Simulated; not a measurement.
# Ta2Co: one candidate structure

Aim: relax Ta2Co from this start, fluorite type (Fm-3m, No. 225), and see where it ends.

Computed with an electronic-structure code (DFT r2SCAN, scalar-relativistic, plane waves, PAW, unless a step's input says otherwise).

## Step 1: Starting point

Symmetry: Fm-3m, No. 225, cubic system. The conventional cell has a = 5.668 Å, b = 5.668 Å, c = 5.668 Å, α = 90.00°, β = 90.00°, γ = 90.00°. Around Ta (site symmetry -43m) lie 4 Co at 2.45 Å. Co (site symmetry m-3m) is surrounded by 8 Ta at 2.45 Å.

As a file:

```cif
data_structure
_symmetry_space_group_name_H-M 'P 1'
_symmetry_Int_Tables_number 1
_cell_length_a 4.0076
_cell_length_b 4.0076
_cell_length_c 4.0076
_cell_angle_alpha 60.000
_cell_angle_beta 60.000
_cell_angle_gamma 60.000
_cell_volume 45.51
loop_
_atom_site_label
_atom_site_type_symbol
_atom_site_fract_x
_atom_site_fract_y
_atom_site_fract_z
_atom_site_occupancy
Ta1 Ta 0.25000 0.25000 0.25000 1
Ta2 Ta 0.75000 0.75000 0.75000 1
Co1 Co 0.00000 0.00000 0.00000 1
```

## Step 2: A first look at the start

The input, input.yaml:

```yaml
crystal:
  lattice:
    - [0.0, 2.833798155, 2.833798155]
    - [2.833798155, 0.0, 2.833798155]
    - [2.833798155, 2.833798155, 0.0]
  atoms:
    - { symbol: Ta, position: [0.25, 0.25, 0.25] }
    - { symbol: Ta, position: [0.75, 0.75, 0.75] }
    - { symbol: Co, position: [0.0, 0.0, 0.0], spin: 3.0 }
basis:
  ecutwfc: 500
kpoints:
  mp_grid: { grid: [6, 6, 6] }
hamiltonian:
  xc: r2scan
scf:
  occupations: { method: gaussian, width: 0.1 }
  lower_state_search: "off"
output:
  forces: true
  stress: true
  eigenvalues: true
  populations: true
magnetization:
  spin_polarized: true
```

The run is started by

```console
$ dft run input.yaml --threads 1 --pin off --max-ram 2560MiB --backend cpu --events-out ev --progress --plain --runs-dir out
```

The log of the run, shortened:

```text
Warning: RAYON_NUM_THREADS=1 ignored (pool sized by the plan → 1); use --threads N
[...]
Pseudopotentials: kind: paw
Pseudopotential: Ta, paw, valence charge 13, recommended cutoff 500 eV (meta_gga), Ta.paw
Pseudopotential: Co, paw, valence charge 17, recommended cutoff 500 eV (meta_gga), Co.paw
Functional definition: r2SCAN
[...]
Crystal: 3 atoms, lattice volume = 45.513 Å³
Basis set: ecut = 500 eV, 1139 PW (Γ), exchange–correlation on 120×120×120 points (64 copies of the dense FFT grid, shifted against one another)
Bands: 28, of which v1, the nominal top of the filled ones, is band 22 counted from 1 (21 counted from 0)
Symmetry: 48 space group operations
[...]
Free energy (F): -25018.673046 eV
[...]
E sigma→0 (E₀):  -25018.665158 eV
Entropy (-TS):   -0.015776 eV (-5.259 meV/atom)
Fermi energy:    19.630872 eV
[...]
--- Forces (eV/Å), atoms counted from 1 ---
  atom   1  Ta    -0.00000000    -0.00000000     0.00000000
  atom   2  Ta    -0.00000000     0.00000000     0.00000000
  atom   3  Co    -0.00000000    -0.00000000    -0.00000000
[...]
--- Stress (GPa, compression-positive) ---
       31.697385       0.000000      -0.000000
        0.000000      31.697385      -0.000000
       -0.000000      -0.000000      31.697385
  P = ⅓ Tr σ = 31.6974 GPa (316.974 kbar)
--- Band table (eV; the first three rows and the last of 32) ---
[...]
--- Löwdin populations: 3 sites ---
  site symbol       q [e]    m [muB]
     0     Ta     12.9685     0.1981
     1     Ta     12.9685     0.1981
     2     Co     16.6927     0.7518
  spilling = 0.008611 (of n_electrons = 43.000000)
```

Wall time 7.7 s (1 thread of Intel Xeon 6975P-C (Granite Rapids), shared host); peak memory 0.48 GiB.

Site by site:

```
atom  moment in the atom's sphere (μB)  Löwdin electrons
 Ta1                              0.11             12.97
 Ta2                              0.11             12.97
 Co3                              0.78             16.69
```

The Löwdin counts miss 0.37 of the 43 electrons, which the atomic orbitals do not span, so they are no charges.

The probe gives pressure 31.7 GPa, largest force 0.00 eV/Å, gap on this mesh none (metal). Stress or forces are large, so a loose relaxation on a coarse mesh comes first.

(Part 1 of 3 ends here.)
